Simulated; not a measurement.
# C5H10O2 (isopropyl acetate) at revPBE/6-31G(d) (spherical functions)

What is the energy change on altering one bond length of C5H10O2 (isopropyl acetate) at revPBE/6-31G* (spherical functions)? 

The results are computed with an electronic-structure code.

31 further runs of the same task are left out: 31 set aside as unsound or not needed. Runs told in other sessions of the task aren't counted.

### 1 The structure to begin with

The species is C5H10O2 (17 atoms), meant as a singlet with charge 0. SMILES: `CC(=O)OC(C)C`. Geometry: relaxed at PBE0-D4/def2-TZVP. This is one conformer, not always the lowest.

Bond lengths: C1–C2 1.499 Å, C2–O3 1.202 Å, C2–O4 1.339 Å, O4–C5 1.443 Å, C5–C6 1.513 Å, C5–C7 1.510 Å, C1–H8 1.092 Å, C1–H9 1.087 Å, C1–H10 1.092 Å, C5–H11 1.093 Å, C6–H12 1.093 Å, C6–H13 1.090 Å, C6–H14 1.092 Å, C7–H15 1.091 Å, C7–H16 1.092 Å, C7–H17 1.093 Å. Some angles: C1–C2–O3 125.1°, C1–C2–O4 110.8°, O3–C2–O4 124.1°, C2–O4–C5 117.1°, O4–C5–C6 109.6°, O4–C5–C7 106.2°, C6–C5–C7 113.2°, C2–C1–H8 109.9°, C2–C1–H9 109.6°, C2–C1–H10 109.8°.

### 2 A single-point energy at revPBE/6-31G(d) (spherical functions)

run.yaml

```yaml
crystal:
  periodic: [false, false, false]
  atoms:
    - symbol: C
      position_ang: [2.255960, 0.222650, 1.602800]
    - symbol: C
      position_ang: [1.369560, -0.423190, 0.581390]
    - symbol: O
      position_ang: [1.673230, -1.366400, -0.099650]
    - symbol: O
      position_ang: [0.180310, 0.189950, 0.527140]
    - symbol: C
      position_ang: [-0.779400, -0.321540, -0.421090]
    - symbol: C
      position_ang: [-0.505790, 0.267930, -1.786920]
    - symbol: C
      position_ang: [-2.141450, 0.038520, 0.121070]
    - symbol: H
      position_ang: [1.780050, 0.185680, 2.584420]
    - symbol: H
      position_ang: [3.213200, -0.291550, 1.631880]
    - symbol: H
      position_ang: [2.403230, 1.274980, 1.352870]
    - symbol: H
      position_ang: [-0.654420, -1.406420, -0.459700]
    - symbol: H
      position_ang: [-0.578290, 1.357900, -1.753750]
    - symbol: H
      position_ang: [0.488060, -0.013170, -2.136410]
    - symbol: H
      position_ang: [-1.237980, -0.102730, -2.507740]
    - symbol: H
      position_ang: [-2.292800, -0.392580, 1.112040]
    - symbol: H
      position_ang: [-2.919720, -0.342810, -0.543030]
    - symbol: H
      position_ang: [-2.253730, 1.122800, 0.194660]
basis:
  gaussian:
    orbitals: 6-31G_st_-spherical.json
hamiltonian:
  xc: {name: revPBE}
accuracy: high
output: {orbitals: {seedname: orbitals}}
```

The basis set 6-31G* is read from a file made from the Basis Set Exchange's data (not shown).

Command:

```
$ dft run run.yaml --threads 1 --pin off --max-ram 3480MiB --events-out events.jsonl --progress --plain --runs-dir runs
```

Log:

```text
Warning: RAYON_NUM_THREADS=1 ignored (pool sized by the plan → 1); use --threads N
Functional definition: revPBE
  name "revPBE"
  parameter kappa = 1.245
  parameter beta = 0.06672455060314922
  exchange = pbe_x(kappa = kappa, mu = beta*pi^2/3)
  correlation = pbe_c(beta = beta)
3002 factors; integrals over basis functions are off by at most 7.8e-9 eV
mean field evaluation 1: about -9426.7101 eV, gradient 7.7e1 eV
mean field evaluation 2: about -9409.3287 eV, gradient 1.2e2 eV
mean field evaluation 4: about -9439.6737 eV, gradient 7.6e0 eV
mean field evaluation 8: about -9439.7644 eV, gradient 8.3e-1 eV
mean field evaluation 16: about -9439.7657 eV, gradient 3.8e-5 eV
mean field -9439.76573676 eV, -346.9049923230 hartree, gradient 4.2e-8 eV, S^2 0.000000; 0 other end points of the search recorded, 0 dependent functions left out
reference -9439.76574022 eV, -346.9049924501 hartree; 28, 28 occupied and 90, 90 virtual orbitals, 3002 factors
Total energy: -9439.76574022 eV, -346.9049924501 hartree
```

Wall time 18 s (1 thread of Arm Neoverse V1, shared host); peak memory 0.42 GiB.

### 3 The distorted shape at the same level

in.yaml

```yaml
basis:
  gaussian: {orbitals: 6-31G_st_-spherical.json}
crystal:
  periodic: [false, false, false]
  atoms:
    - symbol: C
      position_ang: [3.134579, 0.667438, 2.467775]
    - symbol: C
      position_ang: [2.248179, 0.021598, 1.446365]
    - symbol: O
      position_ang: [2.551849, -0.921612, 0.765325]
    - symbol: O
      position_ang: [1.058929, 0.634738, 1.392115]
    - symbol: C
      position_ang: [0.099219, 0.123248, 0.443885]
    - symbol: C
      position_ang: [0.372829, 0.712718, -0.921945]
    - symbol: C
      position_ang: [-1.262831, 0.483308, 0.986045]
    - symbol: H
      position_ang: [2.658669, 0.630468, 3.449395]
    - symbol: H
      position_ang: [4.091819, 0.153238, 2.496855]
    - symbol: H
      position_ang: [3.281849, 1.719768, 2.217845]
    - symbol: H
      position_ang: [0.224199, -0.961632, 0.405275]
    - symbol: H
      position_ang: [0.300329, 1.802688, -0.888775]
    - symbol: H
      position_ang: [1.366679, 0.431618, -1.271435]
    - symbol: H
      position_ang: [-1.237980, -0.102730, -2.507740]
    - symbol: H
      position_ang: [-1.414181, 0.052208, 1.977015]
    - symbol: H
      position_ang: [-2.041101, 0.101978, 0.321945]
    - symbol: H
      position_ang: [-1.375111, 1.567588, 1.059635]
total_charge: 0
hamiltonian: {xc: {name: revPBE}}
accuracy: high
output: {orbitals: {seedname: orbitals}}
```

The basis set 6-31G* is read from a file made from the Basis Set Exchange's data (not shown).

Command:

```
$ dft run in.yaml --threads 1 --pin off --max-ram 3480MiB --events-out events.jsonl --progress --plain --runs-dir runs
```

Log:

```text
Warning: RAYON_NUM_THREADS=1 ignored (pool sized by the plan → 1); use --threads N
Functional definition: revPBE
  name "revPBE"
  parameter kappa = 1.245
  parameter beta = 0.06672455060314922
  exchange = pbe_x(kappa = kappa, mu = beta*pi^2/3)
  correlation = pbe_c(beta = beta)
3003 factors; integrals over basis functions are off by at most 8.2e-9 eV
mean field evaluation 1: about -9416.3009 eV, gradient 8.4e1 eV
mean field evaluation 2: about -9385.7640 eV, gradient 1.3e2 eV
mean field evaluation 4: about -9431.7605 eV, gradient 3.3e1 eV
mean field evaluation 8: about -9435.3170 eV, gradient 8.1e-1 eV
mean field evaluation 16: about -9435.2999 eV, gradient 3.3e-3 eV
mean field -9435.29993143 eV, -346.7408770039 hartree, gradient 2.9e-8 eV, S^2 0.000000; 0 other end points of the search recorded, 0 dependent functions left out
reference -9435.29993519 eV, -346.7408771422 hartree; 28, 28 occupied and 90, 90 virtual orbitals, 3003 factors
Total energy: -9435.29993519 eV, -346.7408771422 hartree
```

It took 18 s on 1 thread of Arm Neoverse V1, shared host; peak memory 0.42 GiB.

### 4 Summary of results

At revPBE/6-31G* (spherical functions):

```
                                                          quantity          value
                                         first shape: total energy  -346.90499 Eh
                                          first shape: HOMO energy       -5.69 eV
                                          first shape: LUMO energy       -0.18 eV
                                        first shape: HOMO–LUMO gap        5.51 eV
                                     distorted shape: total energy  -346.74088 Eh
                                      distorted shape: HOMO energy       -6.00 eV
                                      distorted shape: LUMO energy       -3.69 eV
                                    distorted shape: HOMO–LUMO gap        2.31 eV
energy change with the C6–H14 bond stretched from 1.092 to 2.403 Å       4.466 eV
```

**Reading.** One bond (distorted shape) is far stretched, which a spin-restricted single reference describes badly; a broken-symmetry solution may lie lower. With the C6–H14 bond stretched from 1.092 to 2.403 Å the energy rises by 4.47 eV (103 kcal/mol). The first shape isn't relaxed at this level, so the change isn't measured from a minimum. A restricted reference can't describe the breaking bond well at this length.
